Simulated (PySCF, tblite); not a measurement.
# C5H11AsO: geometry, infrared bands and NMR shifts

What infrared bands and NMR shifts should C5H11AsO (`C[C@@]1(O)CC[AsH]C1`) show?

Programs: tblite 0.8.0 and PySCF 2.14.0, with density-fitted response routines of our own. Each step states its level of theory. These are calculated values for one molecule in the gas phase, unless marked as measured. Atoms count from 0, in the outputs and in this text.

### Step 1. The starting structure

18 atoms, charge 0, multiplicity 1; geometry from: force field or distance geometry start.

Bonds of the start (Å): C0–C1 1.53, C1–O2 1.42, C1–C3 1.54, C3–C4 1.52, C4–As5 1.98, As5–C6 1.96, C6–C1 1.53, C0–H7 1.11, C0–H8 1.11, C0–H9 1.12, O2–H10 0.99, C3–H11 1.13, C3–H12 1.11, C4–H13 1.12, C4–H14 1.11, As5–H15 1.58, C6–H16 1.11, C6–H17 1.10.

### Step 2. Geometry optimisation with GFN2-xTB

Job settings and geometry (Å):

```
{"job": {"kind": "relax", "xc": "GFN2-xTB", "basis": "xTB"}, "charge": 0, "multiplicity": 1}
C     -1.952100    -0.297900     0.210600
C     -0.498000     0.173400     0.181000
O     -0.241700     1.024000     1.284700
C      0.466800    -1.024900     0.225400
C      1.880800    -0.549300    -0.057900
As     1.755200     0.946100    -1.345100
C     -0.191600     0.931900    -1.107900
H     -2.165900    -0.861900     1.144800
H     -2.177400    -0.952700    -0.657800
H     -2.643400     0.582900     0.181500
H     -0.420300     0.513800     2.114300
H      0.431700    -1.543000     1.224400
H      0.169800    -1.773100    -0.532300
H      2.494800    -1.370700    -0.499800
H      2.364000    -0.179500     0.869100
H      1.939900     2.017100    -0.202600
H     -0.632100     0.409300    -1.977400
H     -0.589200     1.960900    -1.066600
```

On the command line:

```sh
$ OMP_NUM_THREADS=1 python probes_run.py task.json out
```

This one command runs all jobs of the session in turn.

**Question.** This job is followed by: GFN2-xTB harmonic vibrations, gas phase; GIAO PBE0/pcSseg-1 NMR shielding, non-relativistic, gas phase. Predict these results of the whole session: strongest single infrared mode (GFN2-xTB); zero-point energy (GFN2-xTB); ¹³C shifts against TMS (PBE0/pcSseg-1); ¹H shifts against TMS (PBE0/pcSseg-1, means over atoms taken as alike); ¹⁷O shifts against H2O (PBE0/pcSseg-1); ⁷⁵As shifts against AsH3 (PBE0/pcSseg-1).

As calculated:

| quantity | value |
| --- | --- |
| strongest single infrared mode (GFN2-xTB) | 1932 cm⁻¹, 672 km/mol |
| zero-point energy (GFN2-xTB) | 92.8 kcal/mol |
| ¹³C shifts against TMS (PBE0/pcSseg-1) | 82.5, 48.0, 38.1, 30.8, 20.0 ppm |
| ¹H shifts against TMS (PBE0/pcSseg-1, means over atoms taken as alike) | 4.51, 2.23, 1.91, 1.75, 1.67, 1.55, 1.47, 1.28, -0.06 ppm |
| ¹⁷O shifts against H2O (PBE0/pcSseg-1) | 87.8 ppm |
| ⁷⁵As shifts against AsH3 (PBE0/pcSseg-1) | 485 ppm |

In words: The optimisation took 46 steps and gained 0.186 eV; among the close pairs (by a distance rule), As5–H15 changed most, from 1.577 to 1.502 Å. No mode is imaginary among the 48: a minimum at this level. The strongest single mode, at 1932 cm⁻¹, moves mainly H15. GFN2-xTB is a fitted tight-binding method: band positions and strengths are rough. Its intensities can rank the bands wrongly. C1 (fully substituted sp3 carbon bonded to O) lies farthest downfield among carbon, at 82.5 ppm; pulled downfield by the heteroatom. At PBE0/pcSseg-1: The largest span, 536 ppm, is at As5, where the paramagnetic term is -1369 ppm. Spin-orbit coupling is left out, which matters for shieldings and couplings at and beside the heavy atoms.

Wall times with 18 atoms in the input: PBE0/pcSseg-1 NMR shielding in PySCF, 68 s on one thread of Arm Neoverse N1. The times give a sense of scale. The hosts were shared, so the times are rough.
